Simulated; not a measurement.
# IF (iodine monofluoride): a chain of runs

We compute a series of 38 runs (HF/STO-3G, UHF/STO-3G, HF/3-21G, UHF/3-21G, PBE/def2-SVP, UPBE/def2-SVP, wB97M-V/def2-TZVPD, U-wB97M-V/def2-TZVPD, and more) of FI. 

The results are computed with an electronic-structure code.

## 1. The system as given

IF has 2 atoms, charge 0, and is taken as a singlet. As SMILES, `FI`. The bond length is the measured one. The run starts from this shape.

Bond lengths: F1–I2 1.910 Å.

## 2. A structure relaxation at HF/STO-3G (run 1)

molecule.yaml

```yaml
crystal:
  periodic: [false, false, false]
  atoms:
    - symbol: F
      position_ang: [0.000000, 0.000000, 0.000000]
    - symbol: I
      position_ang: [0.000000, 0.000000, 1.909759]
basis:
  gaussian: {orbitals: STO-3G}
total_charge: 0
hamiltonian: {xc: hf}
relax: {f_tol: 0.002}
output: {orbitals: {seedname: orbitals}}
```

Run with:

```bash
dft run molecule.yaml --threads 1 --pin off --max-ram 3480MiB --events-out events.jsonl --progress --plain --runs-dir runs
```

The program printed, cut to the lines that bear on the results:

```text
Warning: RAYON_NUM_THREADS=1 ignored (pool sized by the plan → 1); use --threads N
[...]
Functional definition: HF
  name "HF"
[...]
372 factors; integrals over basis functions are off by at most 4.4e-6 eV
[...]
mean field -189082.80533013 eV, -6948.6649309535 hartree, gradient 1.4e-6 eV, S^2 0.000000; 0 other end points of the search recorded, 0 dependent functions left out
[...]
reference -189082.80533013 eV, -6948.6649309535 hartree; 31, 31 occupied and 1, 1 virtual orbitals, 372 factors
relax step   1: F+E_penalty+E_count = -189082.80533013 eV  Δ(F+E_penalty+E_count) = +0.000e0 eV  max|allowed force component| = 1.724e0 eV/Å  Δτ_max = 0.0000 Å  (21 SCF iters, accepted)
[...]
relax step   3: F+E_penalty+E_count = -189082.84421201 eV  Δ(F+E_penalty+E_count) = -2.793e-3 eV  max|allowed force component| = 1.500e-2 eV/Å  Δτ_max = 0.0067 Å  (18 SCF iters, accepted)
[...]
relax step   4: F+E_penalty+E_count = -189082.84421530 eV  Δ(F+E_penalty+E_count) = -3.295e-6 eV  max|allowed force component| = 2.572e-5 eV/Å  Δτ_max = 0.0002 Å  (18 SCF iters, accepted)
372 factors; integrals over basis functions are off by at most 4.2e-6 eV
[...]
mean field -189082.84421530 eV, -6948.6663599573 hartree, gradient 8.3e-5 eV, S^2 0.000000; 1 other end points of the search recorded, 0 dependent functions left out
[...]
reference -189082.84421530 eV, -6948.6663599573 hartree; 31, 31 occupied and 1, 1 virtual orbitals, 372 factors
Total energy: -189082.84421530 eV, -6948.6663599573 hartree
Atom 0 at     0.000000     0.000000    -0.023204 Å, force    -0.000000    -0.000000    -0.000026 eV/Å
Atom 1 at    -0.000000    -0.000000     1.932963 Å, force     0.000000     0.000000     0.000026 eV/Å
Dipole moment:     0.000000    -0.000000     0.001680 e Å
```

It took 1.6 s on 1 thread of Arm Neoverse V1, shared host; peak memory 0.082 GiB.

The path in brief:

```
step  energy from the first frame kept (eV)  largest force (eV/Å)
   1                                 0.0000                1.7238
   2                                -0.0361                0.4299
   3                                -0.0389                0.0150
   4                                -0.0389                0.0000
```

After the run. Bond lengths: F1–I2 1.956 Å.

## 3. Vibrational wavenumbers at HF/STO-3G (run 2)

job.yaml

```yaml
crystal:
  periodic: [false, false, false]
  atoms:
    - {symbol: F, position_ang: [0.000000, 0.000000, -0.023204]}
    - {symbol: I, position_ang: [-0.000000, -0.000000, 1.932963]}
basis:
  gaussian: {orbitals: STO-3G}
phonons: {temperatures: {t_min: 298.15, t_max: 298.15, t_step: 1}}
hamiltonian: {xc: hf}
```

Run with:

```bash
dft run job.yaml --threads 1 --pin off --max-ram 3480MiB --events-out events.jsonl --progress --plain --runs-dir runs
```

The program printed:

```text
Warning: RAYON_NUM_THREADS=1 ignored (pool sized by the plan → 1); use --threads N
[... 76 lines left out ...]
Total energy: -189082.84421528 eV, -6948.6663599565 hartree
[... 2 lines left out ...]
Dipole moment:    -0.000000    -0.000000     0.001682 e Å
Vibrations: 749.15 cm⁻¹, zero-point energy 0.046441 eV
```

Run time: 3.6 s. Hardware: 1 thread of Arm Neoverse V1, shared host; peak memory 0.081 GiB.

Runs 3 to 23 aren't shown in full; the table further down has their settings and results.

## 4. The doublet cation: a structure relaxation at UB3LYP-D4/def2-TZVP (core potential) (run 24)

in.yaml

```yaml
crystal:
  periodic: [false, false, false]
  atoms:
    - {symbol: F, position_ang: [0.000000, -0.000000, -0.007288]}
    - {symbol: I, position_ang: [-0.000000, 0.000000, 1.917047]}
basis:
  gaussian: {orbitals: def2-TZVP}
total_charge: 1
magnetization: {spin_polarized: true, initial_magnetization: 1}
hamiltonian: {xc: {name: B3LYP}, dispersion: d4}
relax: {}
```

Run with:

```bash
dft run in.yaml --threads 1 --pin off --max-ram 3480MiB --events-out events.jsonl --progress --plain --runs-dir runs
```

The program printed:

```text
Warning: RAYON_NUM_THREADS=1 ignored (pool sized by the plan → 1); use --threads N
The last accepted step is kept in runs//last_step.txt (removed where the run ends without a failure and the disk answers)
[... 7 lines left out ...]
567 factors; their error is unknown
[... 10 lines left out ...]
567 factors; their error is unknown
[... 6 lines left out ...]
567 factors; their error is unknown
[... 5 lines left out ...]
567 factors; their error is unknown
[... 5 lines left out ...]
567 factors; their error is unknown
[... 4 lines left out ...]
567 factors; their error is unknown
[... 4 lines left out ...]
Total energy: -10810.05445132 eV, -397.2621737678 hartree
[... 2 lines left out ...]
Dipole moment:    -0.000000    -0.000000     0.439674 e Å
```

Run time: 14 s. Hardware: 1 thread of Arm Neoverse V1, shared host; peak memory 0.14 GiB.

Steps, from the record of the run:

```
step  energy from the first frame kept (eV)  largest force (eV/Å)
   1                                 0.0000                1.8732
   2                                -0.0745                0.2087
   3                                -0.0753                0.0175
   4                                -0.0753                0.0134
   5                                -0.0753                0.0000
```

After the run. Bond lengths: F1–I2 1.849 Å.

Runs 25 to 37 aren't shown in full; the table further down has their settings and results.

## 5. The doublet cation: a geometry optimisation at U-r2SCAN/def2-TZVP (core potential) (run 38)

in.yaml

```yaml
crystal:
  periodic: [false, false, false]
  atoms:
    - {symbol: F, position_ang: [-0.000000, -0.000000, -0.002906]}
    - {symbol: I, position_ang: [0.000000, 0.000000, 1.912665]}
basis:
  gaussian: {orbitals: def2-TZVP}
total_charge: 1
hamiltonian: {xc: {name: r2SCAN}}
relax: {}
magnetization: {spin_polarized: true, initial_magnetization: 1}
```

Run with:

```bash
dft run in.yaml --threads 1 --pin off --max-ram 3480MiB --events-out events.jsonl --progress --plain --runs-dir runs
```

The program printed:

```text
Warning: RAYON_NUM_THREADS=1 ignored (pool sized by the plan → 1); use --threads N
[... 1 set-up line as earlier in the session ...]
[... 7 lines left out ...]
523 factors; their error is unknown
[... 11 lines left out ...]
523 factors; their error is unknown
[... 5 lines left out ...]
523 factors; their error is unknown
[... 5 lines left out ...]
523 factors; their error is unknown
[... 5 lines left out ...]
523 factors; their error is unknown
[... 5 lines left out ...]
523 factors; their error is unknown
[... 4 lines left out ...]
Total energy: -10809.48029390 eV, -397.2410738719 hartree
[... 2 lines left out ...]
Dipole moment:     0.000000     0.000000     0.401880 e Å
```

Run time: 26 s. Hardware: 1 thread of Arm Neoverse V1, shared host; peak memory 0.15 GiB.

The path in brief:

```
step  energy from the first frame kept (eV)  largest force (eV/Å)
   1                                 0.0000                1.8371
   2                                -0.0700                0.2314
   3                                -0.0709                0.0197
   4                                -0.0709                0.0139
   5                                -0.0709                0.0000
```

After the run. Bond lengths: F1–I2 1.843 Å.

## 6. The series

```
run                                   level  walk f tol         task         temperatures  partner   energy (Eh)  dipole moment (D)  wall time
  1                               HF/STO-3G       0.002     optimise                    –     base  -6948.666360               0.01      1.6 s
  2                               HF/STO-3G           –  frequencies  (298.15, 298.15, 1)     base  -6948.666360               0.01      3.6 s
  3                              UHF/STO-3G           –       energy                    –   cation  -6948.382851                  –      1.1 s
  4                              UHF/STO-3G           –     optimise                    –   cation  -6948.392018                  –      9.3 s
  5                                HF/3-21G       0.002     optimise                    –     base  -6986.689830               2.48      2.2 s
  6                                HF/3-21G           –  frequencies  (298.15, 298.15, 1)     base  -6986.689829               2.48        6 s
  7                               UHF/3-21G           –       energy                    –   cation  -6986.322373                  –      1.6 s
  8                               UHF/3-21G           –     optimise                    –   cation  -6986.322621                  –        9 s
  9           PBE/def2-SVP (core potential)       0.002     optimise                    –     base   -397.309548               2.09      2.6 s
 10           PBE/def2-SVP (core potential)           –  frequencies  (298.15, 298.15, 1)     base   -397.309548               2.09      4.8 s
 11          UPBE/def2-SVP (core potential)           –       energy                    –   cation   -396.922681                  –      2.9 s
 12          UPBE/def2-SVP (core potential)           –     optimise                    –   cation   -396.924392                  –      7.2 s
 13     wB97M-V/def2-TZVPD (core potential)       0.002     optimise                    –     base   -397.519276               1.93       27 s
 14     wB97M-V/def2-TZVPD (core potential)           –  frequencies  (298.15, 298.15, 1)     base   -397.519276               1.93       54 s
 15   U-wB97M-V/def2-TZVPD (core potential)           –       energy                    –   cation   -397.123997                  –       11 s
 16   U-wB97M-V/def2-TZVPD (core potential)           –     optimise                    –   cation   -397.126945                  –       67 s
 17      wB97X-V/def2-TZVP (core potential)       0.002     optimise                    –     base   -397.510323               2.00       16 s
 18      wB97X-V/def2-TZVP (core potential)           –  frequencies  (298.15, 298.15, 1)     base   -397.510323               2.00       34 s
 19    U-wB97X-V/def2-TZVP (core potential)           –       energy                    –   cation   -397.113457                  –      6.3 s
 20    U-wB97X-V/def2-TZVP (core potential)           –     optimise                    –   cation   -397.116477                  –       39 s
 21     B3LYP-D4/def2-TZVP (core potential)       0.002     optimise                    –     base   -397.656712               2.03      5.1 s
 22     B3LYP-D4/def2-TZVP (core potential)           –  frequencies  (298.15, 298.15, 1)     base   -397.656712               2.03       13 s
 23    UB3LYP-D4/def2-TZVP (core potential)           –       energy                    –   cation   -397.259407                  –      2.6 s
 24    UB3LYP-D4/def2-TZVP (core potential)           –     optimise                    –   cation   -397.262174                  –       14 s
 25      CCSD(T)/def2-TZVP (core potential)       0.002     optimise                    –     base   -396.837046               1.97    3.6 min
 26      CCSD(T)/def2-TZVP (core potential)           –  frequencies  (298.15, 298.15, 1)     base   -396.837046               1.97     12 min
 27        SVWN5/def2-TZVP (core potential)       0.002     optimise                    –     base   -396.520389               1.84        3 s
 28        SVWN5/def2-TZVP (core potential)           –  frequencies  (298.15, 298.15, 1)     base   -396.520389               1.84      7.8 s
 29       USVWN5/def2-TZVP (core potential)           –       energy                    –   cation   -396.123000                  –      2.4 s
 30       USVWN5/def2-TZVP (core potential)           –     optimise                    –   cation   -396.125296                  –      8.4 s
 31   PBE-D3(BJ)/def2-TZVP (core potential)       0.002     optimise                    –     base   -397.457683               1.87      5.4 s
 32   PBE-D3(BJ)/def2-TZVP (core potential)           –  frequencies  (298.15, 298.15, 1)     base   -397.457683               1.87       10 s
 33  UPBE-D3(BJ)/def2-TZVP (core potential)           –       energy                    –   cation   -397.068772                  –      5.4 s
 34  UPBE-D3(BJ)/def2-TZVP (core potential)           –     optimise                    –   cation   -397.071172                  –       15 s
 35       r2SCAN/def2-TZVP (core potential)       0.002     optimise                    –     base   -397.630801               1.84      8.7 s
 36       r2SCAN/def2-TZVP (core potential)           –  frequencies  (298.15, 298.15, 1)     base   -397.630801               1.84       18 s
 37     U-r2SCAN/def2-TZVP (core potential)           –       energy                    –   cation   -397.238469                  –      5.7 s
 38     U-r2SCAN/def2-TZVP (core potential)           –     optimise                    –   cation   -397.241074                  –       26 s
```

## 7. Results

| quantity | value |
| --- | --- |
| doublet cation, run 38: total energy at the end | -397.24107 Eh |
| doublet cation, run 38: bond length | 1.843 Å |
| doublet cation, run 38: ⟨S²⟩ | 0.754 |
| vertical ionisation energy (to the doublet cation), HF/STO-3G | 7.715 eV |
| vertical ionisation energy (to the doublet cation), HF/3-21G | 9.999 eV |
| vertical ionisation energy (to the doublet cation), wB97X-V/def2-TZVP | 10.799 eV |
| vertical ionisation energy (to the doublet cation), B3LYP-D4/def2-TZVP | 10.811 eV |
| vertical ionisation energy (to the doublet cation), SVWN5/def2-TZVP | 10.813 eV |
| adiabatic ionisation energy (to the doublet cation, no zero-point term), PBE/def2-SVP | 10.481 eV |
| adiabatic ionisation energy (to the doublet cation, no zero-point term), wB97M-V/def2-TZVPD | 10.676 eV |
| adiabatic ionisation energy (to the doublet cation, no zero-point term), PBE-D3(BJ)/def2-TZVP | 10.517 eV |

What this shows: At HF/STO-3G: the vertical ionisation energy comes to 7.71 eV (744 kJ/mol). Its partner is spin-contaminated (⟨S²⟩ = 0.98 against 0.75), so the difference is in doubt. In a minimal basis such a difference can be off by several eV, whatever the method. At HF/3-21G: removing an electron at fixed nuclei costs 10.00 eV (965 kJ/mol). At wB97X-V/def2-TZVP: the vertical ionisation energy comes to 10.80 eV (1042 kJ/mol). At B3LYP-D4/def2-TZVP: the vertical ionisation energy comes to 10.81 eV (249 kcal/mol). Totals of different functionals can't be ranked against each other. Some runs of one species differ in core potentials or relativity; totals across that change don't compare. In runs 1, 2, 3, 4 the basis is minimal, so dipoles, gaps and forces are rough. In runs 1, 2, 3, 4, 5, 6, 7, 8 relativity is left out where basis or elements ask for it. Spin contamination of the reference: run 4 ⟨S²⟩ = 1.54, run 3 ⟨S²⟩ = 0.98, run 7 ⟨S²⟩ = 0.85. Values this far off mean a mixture of spin states, so those rows aren't the state named. All runs together took 23 min, the longest 12 min.
